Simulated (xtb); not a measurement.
**[CuP3H9]+ (SMILES [PH3]->[Cu+](<-[PH3])<-[PH3]) at GFN0-xTB**

Aim: the energy change on altering one bond length of [CuP3H9]+ at GFN0-xTB, from 2 runs. 

Program for the calculation: xtb 6.7.1.

### 1 The system as given

The species is [CuP3H9]+ (13 atoms), meant as a singlet with charge +1. As SMILES, `[PH3]->[Cu+](<-[PH3])<-[PH3]`. The shape comes from GFN2-xTB, which is rough for such elements, and wasn't checked as a minimum.

Bond lengths: Cu1–P2 2.326 Å, Cu1–P6 2.326 Å, Cu1–P10 2.326 Å, P2–H3 1.378 Å, P2–H4 1.378 Å, P2–H5 1.378 Å, P6–H7 1.378 Å, P6–H8 1.377 Å, P6–H9 1.378 Å, P10–H11 1.378 Å, P10–H12 1.377 Å, P10–H13 1.378 Å. Some angles: P2–Cu1–P6 120.0°, P2–Cu1–P10 119.6°, P6–Cu1–P10 120.4°, Cu1–P2–H3 121.6°, Cu1–P2–H4 119.9°, Cu1–P2–H5 120.6°, Cu1–P6–H7 120.1°, Cu1–P6–H8 120.1°, Cu1–P6–H9 121.6°, Cu1–P10–H11 120.2°.

### 2 Energy and gradient at GFN0-xTB

File in.coord:

```
$coord angs
    -0.0066700     0.0031600     0.0061500  Cu
     2.3195600     0.0039500    -0.0093000  P
     3.0412400     1.1752500     0.0642800  H
     3.0005400    -0.5240300    -1.0850200  H
     3.0268600    -0.6679900     0.9639800  H
    -1.1687200     2.0175200    -0.0019900  P
    -0.8921300     2.9718300    -0.9566300  H
    -1.0997800     2.8591200     1.0862100  H
    -2.5387700     2.0600100    -0.1400300  H
    -1.1556600    -2.0190300     0.0163100  P
    -2.0543700    -2.3114200    -0.9866800  H
    -1.9830800    -2.3440600     1.0683600  H
    -0.4890200    -3.2243300    -0.0256400  H
$end
```

Command:

```console
$ xtb in.coord --grad -c 1 -u 0 --json --gfn 0 > run.log 2> xtb.err
```

Output:

```text
* xtb version 6.7.1
   ID    Z sym.   atoms
    1   29 Cu     1
    2   15 P      2, 6, 10
    3    1 H      3-5, 7-9, 11-13

           -------------------------------------------------
          |                Calculation Setup                |
           -------------------------------------------------

          program call               : xtb in.coord --grad -c 1 -u 0 --json --gfn 0
          coordinate file            : in.coord
          omp threads                :                     1

           -------------------------------------------------
          |                 G F N 0 - x T B                 |
           -------------------------------------------------

      * Hamiltonian:
        H0-scaling (s, p, d)           2.000000    2.486800    2.270000
        zeta-weighting                 1.000000
      * Dispersion:
        s8                             2.850000
        a1                             0.800000
        a2                             4.600000
        s9                             0.000000
      * Repulsion:
        kExp                           1.500000
        rExp                           1.000000
      * Coulomb:
        alpha                          0.000000
        third order                    atomic
        anisotropic                    false
      * Polar bond correction:
        rad-shift                      0.053700
        strength                      -0.012900
        en-exp                         3.484700
        en-scale                       0.509700

          ...................................................
          :                      SETUP                      :
          :.................................................:
          :  # basis functions                  58          :
          :  # atomic orbitals                  54          :
          :  # shells                           30          :
          :  # electrons                        34          :
          :  electronic temp.          300.0000000     K    :
          :  accuracy                    1.0000000          :
          :  -> integral cutoff          0.2500000E+02      :
          :  -> integral neglect         0.1000000E-07      :
          ...................................................
  Checking positiv definite overlap ...  done.

         #    Occupation            Energy/Eh            Energy/eV
      -------------------------------------------------------------
         1        2.0000           -0.6371856             -17.3387
       ...           ...                  ...                  ...
        11        2.0000           -0.4475914             -12.1796
        12        2.0000           -0.4474870             -12.1767
        13        2.0000           -0.4176884             -11.3659
        14        2.0000           -0.4176788             -11.3656
        15        2.0000           -0.4129954             -11.2382
        16        2.0000           -0.4014817             -10.9249
        17        2.0000           -0.4012408             -10.9183 (HOMO)
        18                         -0.2274332              -6.1888 (LUMO)
        19                         -0.2027236              -5.5164
        20                         -0.2025904              -5.5128
        21                         -0.2003306              -5.4513
        22                         -0.1982684              -5.3952
       ...                                ...                  ...
        54                          0.9909400              26.9648
      -------------------------------------------------------------
                  HL-Gap            0.1738076 Eh            4.7295 eV
             Fermi-level            0.0000000 Eh            0.0000 eV

 EHT (total)                   0 d,  0 h,  0 min,  0.006 sec
 EHT setup                      ...        0 min,  0.000 sec (  2.119%)
 Coordination number            ...        0 min,  0.000 sec (  0.813%)
 EEQ model density              ...        0 min,  0.000 sec (  0.777%)
 D4 Dispersion                  ...        0 min,  0.000 sec (  2.546%)
 Integral evaluation            ...        0 min,  0.002 sec ( 33.516%)
 Cholesky factorization         ...        0 min,  0.000 sec (  1.179%)
 Zeroth order Hamiltonian       ...        0 min,  0.001 sec ( 10.456%)
 Gradient calculation           ...        0 min,  0.003 sec ( 46.857%)

         :::::::::::::::::::::::::::::::::::::::::::::::::::::
         ::                     SUMMARY                     ::
         :::::::::::::::::::::::::::::::::::::::::::::::::::::
         :: total energy             -15.294638334921 Eh    ::
         :: gradient norm              0.035766364433 Eh/a0 ::
         :: HOMO-LUMO gap              4.729544531410 eV    ::
         ::.................................................::
         :: H0 energy                -16.708979558095 Eh    ::
         :: repulsion energy           0.127202564388 Eh    ::
         :: electrostat energy         1.290604493627 Eh    ::
         :: -> Gsolv                   0.000000000000 Eh    ::
         ::    -> Gsasa                0.000000000000 Eh    ::
         ::    -> Gshift               0.000000000000 Eh    ::
         :: dispersion energy         -0.003465834841 Eh    ::
         :: short-range corr.          0.000000000000 Eh    ::
         :: add. restraining           0.000000000000 Eh    ::
         :: total charge               1.000000000000 e     ::
         :::::::::::::::::::::::::::::::::::::::::::::::::::::

           -------------------------------------------------
          |                Property Printout                |
           -------------------------------------------------

    * Orbital Energies and Occupations

         #    Occupation            Energy/Eh            Energy/eV
      -------------------------------------------------------------
         1        2.0000           -0.6371856             -17.3387
       ...           ...                  ...                  ...
         5        2.0000           -0.5056558             -13.7596
         6        2.0000           -0.5055959             -13.7580
         7        2.0000           -0.5055254             -13.7560
         8        2.0000           -0.5055087             -13.7556
         9        2.0000           -0.5051232             -13.7451
        10        2.0000           -0.4641942             -12.6314
        11        2.0000           -0.4475914             -12.1796
        12        2.0000           -0.4474870             -12.1767
        13        2.0000           -0.4176884             -11.3659
        14        2.0000           -0.4176788             -11.3656
        15        2.0000           -0.4129954             -11.2382
        16        2.0000           -0.4014817             -10.9249
        17        2.0000           -0.4012408             -10.9183 (HOMO)
        18                         -0.2274332              -6.1888 (LUMO)
        19                         -0.2027236              -5.5164
        20                         -0.2025904              -5.5128
        21                         -0.2003306              -5.4513
        22                         -0.1982684              -5.3952
        23                         -0.1979913              -5.3876
        24                         -0.1486500              -4.0450
        25                         -0.1044402              -2.8420
        26                         -0.0976127              -2.6562
        27                         -0.0975230              -2.6537
        28                         -0.0950253              -2.5858
       ...                                ...                  ...
        54                          0.9909400              26.9648
      -------------------------------------------------------------
                  HL-Gap            0.1738076 Eh            4.7295 eV
             Fermi-level            0.0000000 Eh            0.0000 eV

     #   Z          covCN         q      C6AA      α(0)
     1  29 Cu       2.723     0.211   166.883    28.823
     2  15 P        3.840     0.138   157.752    22.506
     3   1 H        0.977     0.041     2.427     2.435
     4   1 H        0.977     0.042     2.422     2.432
     5   1 H        0.977     0.042     2.419     2.431
     6  15 P        3.840     0.139   157.746    22.505
     7   1 H        0.977     0.041     2.424     2.433
     8   1 H        0.978     0.042     2.418     2.430
     9   1 H        0.977     0.041     2.425     2.434
    10  15 P        3.840     0.139   157.749    22.505
    11   1 H        0.977     0.042     2.420     2.431
    12   1 H        0.978     0.042     2.418     2.430
    13   1 H        0.977     0.041     2.430     2.436

 Mol. C6AA /au·bohr⁶  :       4136.442433
 Mol. C8AA /au·bohr⁸  :     197303.582628
 Mol. α(0) /au        :        118.229319

Wiberg/Mayer (AO) data.
largest (>0.10) Wiberg bond orders for each atom

 ---------------------------------------------------------------------------
     #   Z sym  total        # sym  WBO       # sym  WBO       # sym  WBO
 ---------------------------------------------------------------------------
     1  29 Cu   2.047 --     6 P    0.634    10 P    0.633     2 P    0.632
     2  15 P    3.560 --     4 H    0.967     5 H    0.967     3 H    0.966
                             1 Cu   0.632
     3   1 H    0.972 --     2 P    0.966
     4   1 H    0.973 --     2 P    0.967
     5   1 H    0.973 --     2 P    0.967
     6  15 P    3.562 --     8 H    0.967     7 H    0.967     9 H    0.966
                             1 Cu   0.634
     7   1 H    0.973 --     6 P    0.967
     8   1 H    0.973 --     6 P    0.967
     9   1 H    0.972 --     6 P    0.966
    10  15 P    3.561 --    12 H    0.967    11 H    0.967    13 H    0.966
                             1 Cu   0.633
    11   1 H    0.973 --    10 P    0.967
    12   1 H    0.973 --    10 P    0.967
    13   1 H    0.972 --    10 P    0.966
 ---------------------------------------------------------------------------

Topologies differ in total number of bonds
Writing topology from bond orders to xtbtopo.mol

 dipole moment from electron density (au)
     X       Y       Z
  -0.0116   0.0081   0.0088  total (Debye):    0.042

           -------------------------------------------------
          | TOTAL ENERGY              -15.294638334921 Eh   |
          | GRADIENT NORM               0.035766364433 Eh/α |
          | HOMO-LUMO GAP               4.729544531410 eV   |
           -------------------------------------------------

------------------------------------------------------------------------
------------------------------------------------------------------------
 total:
 * wall-time:     0 d,  0 h,  0 min,  0.020 sec
 *  cpu-time:     0 d,  0 h,  0 min,  0.020 sec
 * ratio c/w:     0.994 speedup
 SCF:
 * wall-time:     0 d,  0 h,  0 min,  0.006 sec
 *  cpu-time:     0 d,  0 h,  0 min,  0.006 sec
 * ratio c/w:     1.000 speedup
```

Standard error:

```text
normal termination of xtb
```

Wall time 0.06 s (1 thread of Intel Xeon Platinum 8375C at 2.90GHz (Ice Lake), shared host).

(Part 1 of 2 ends here.)
